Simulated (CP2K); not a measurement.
Crystal: NaLaMnMoO6.

```xyz
10
Lattice="5.4321 0.0000 0.0000 2.4334 4.9399 0.0000 0.1035 2.6661 5.0556" Properties=species:S:1:pos:R:3 pbc="T T T"
Na    4.0099    2.2583    3.7228
La    3.4832    2.5662    0.0503
Mn    6.4568    3.9691    2.1059
Mo    3.5912    5.7235    1.6854
O     4.6411    4.5353    2.8509
O     2.3573    0.4063    0.2914
O     2.2562    2.2442    2.2818
O     2.3393    4.5743    0.6137
O     2.2449    5.4028    3.0654
O     5.5939    2.3510    1.0269
```

The cell was built by a generator and needn't be a form met in nature.

Program: CP2K 2026.2. Alike in all runs: task band structure; potentials or basis POTENTIAL_UZH Na GTH-PBE-q9, Mo GTH-PBE-q14, O GTH-PBE-q6; GTH_POTENTIALS La GTH-PBE-q11, Mn GTH-PBE-q15; TZVP-MOLOPT-PBE-GTH, TZVP-MOLOPT-SR-GTH basis; spin collinear, ferromagnetic start; cell as given; k mesh 6 × 6 × 5; smearing fermi-dirac 0.05 eV.

Task: Order these runs on this cell by their pressure, lowest first.
A. level RPBE
B. level PBEsol
C. level LDA

Result: C (-6.0 GPa), B (-2.6 GPa), A (4.9 GPa).

Caveats: the potentials were made for another functional, which shifts forces and pressure; the basis of atomic orbitals isn't converged, which shifts pressures, moduli and gaps; a cell with one magnetic atom can't hold antiferromagnetic order, which such compounds often take.

Wall time of the runs with 10 atoms in the input: LDA band structure, 4.3 min; RPBE band structure, 9.8 min; PBEsol band structure, 13 min. They ran on 6 MPI ranks of Intel Xeon 6975P-C (Granite Rapids). Launch command: `OMP_NUM_THREADS=1 mpirun -n 6 cp2k.psmp -i nalamnmoo6_bands.inp -o nalamnmoo6_bands.out`. Each time covers all that its run computed. The hosts were shared with other jobs.
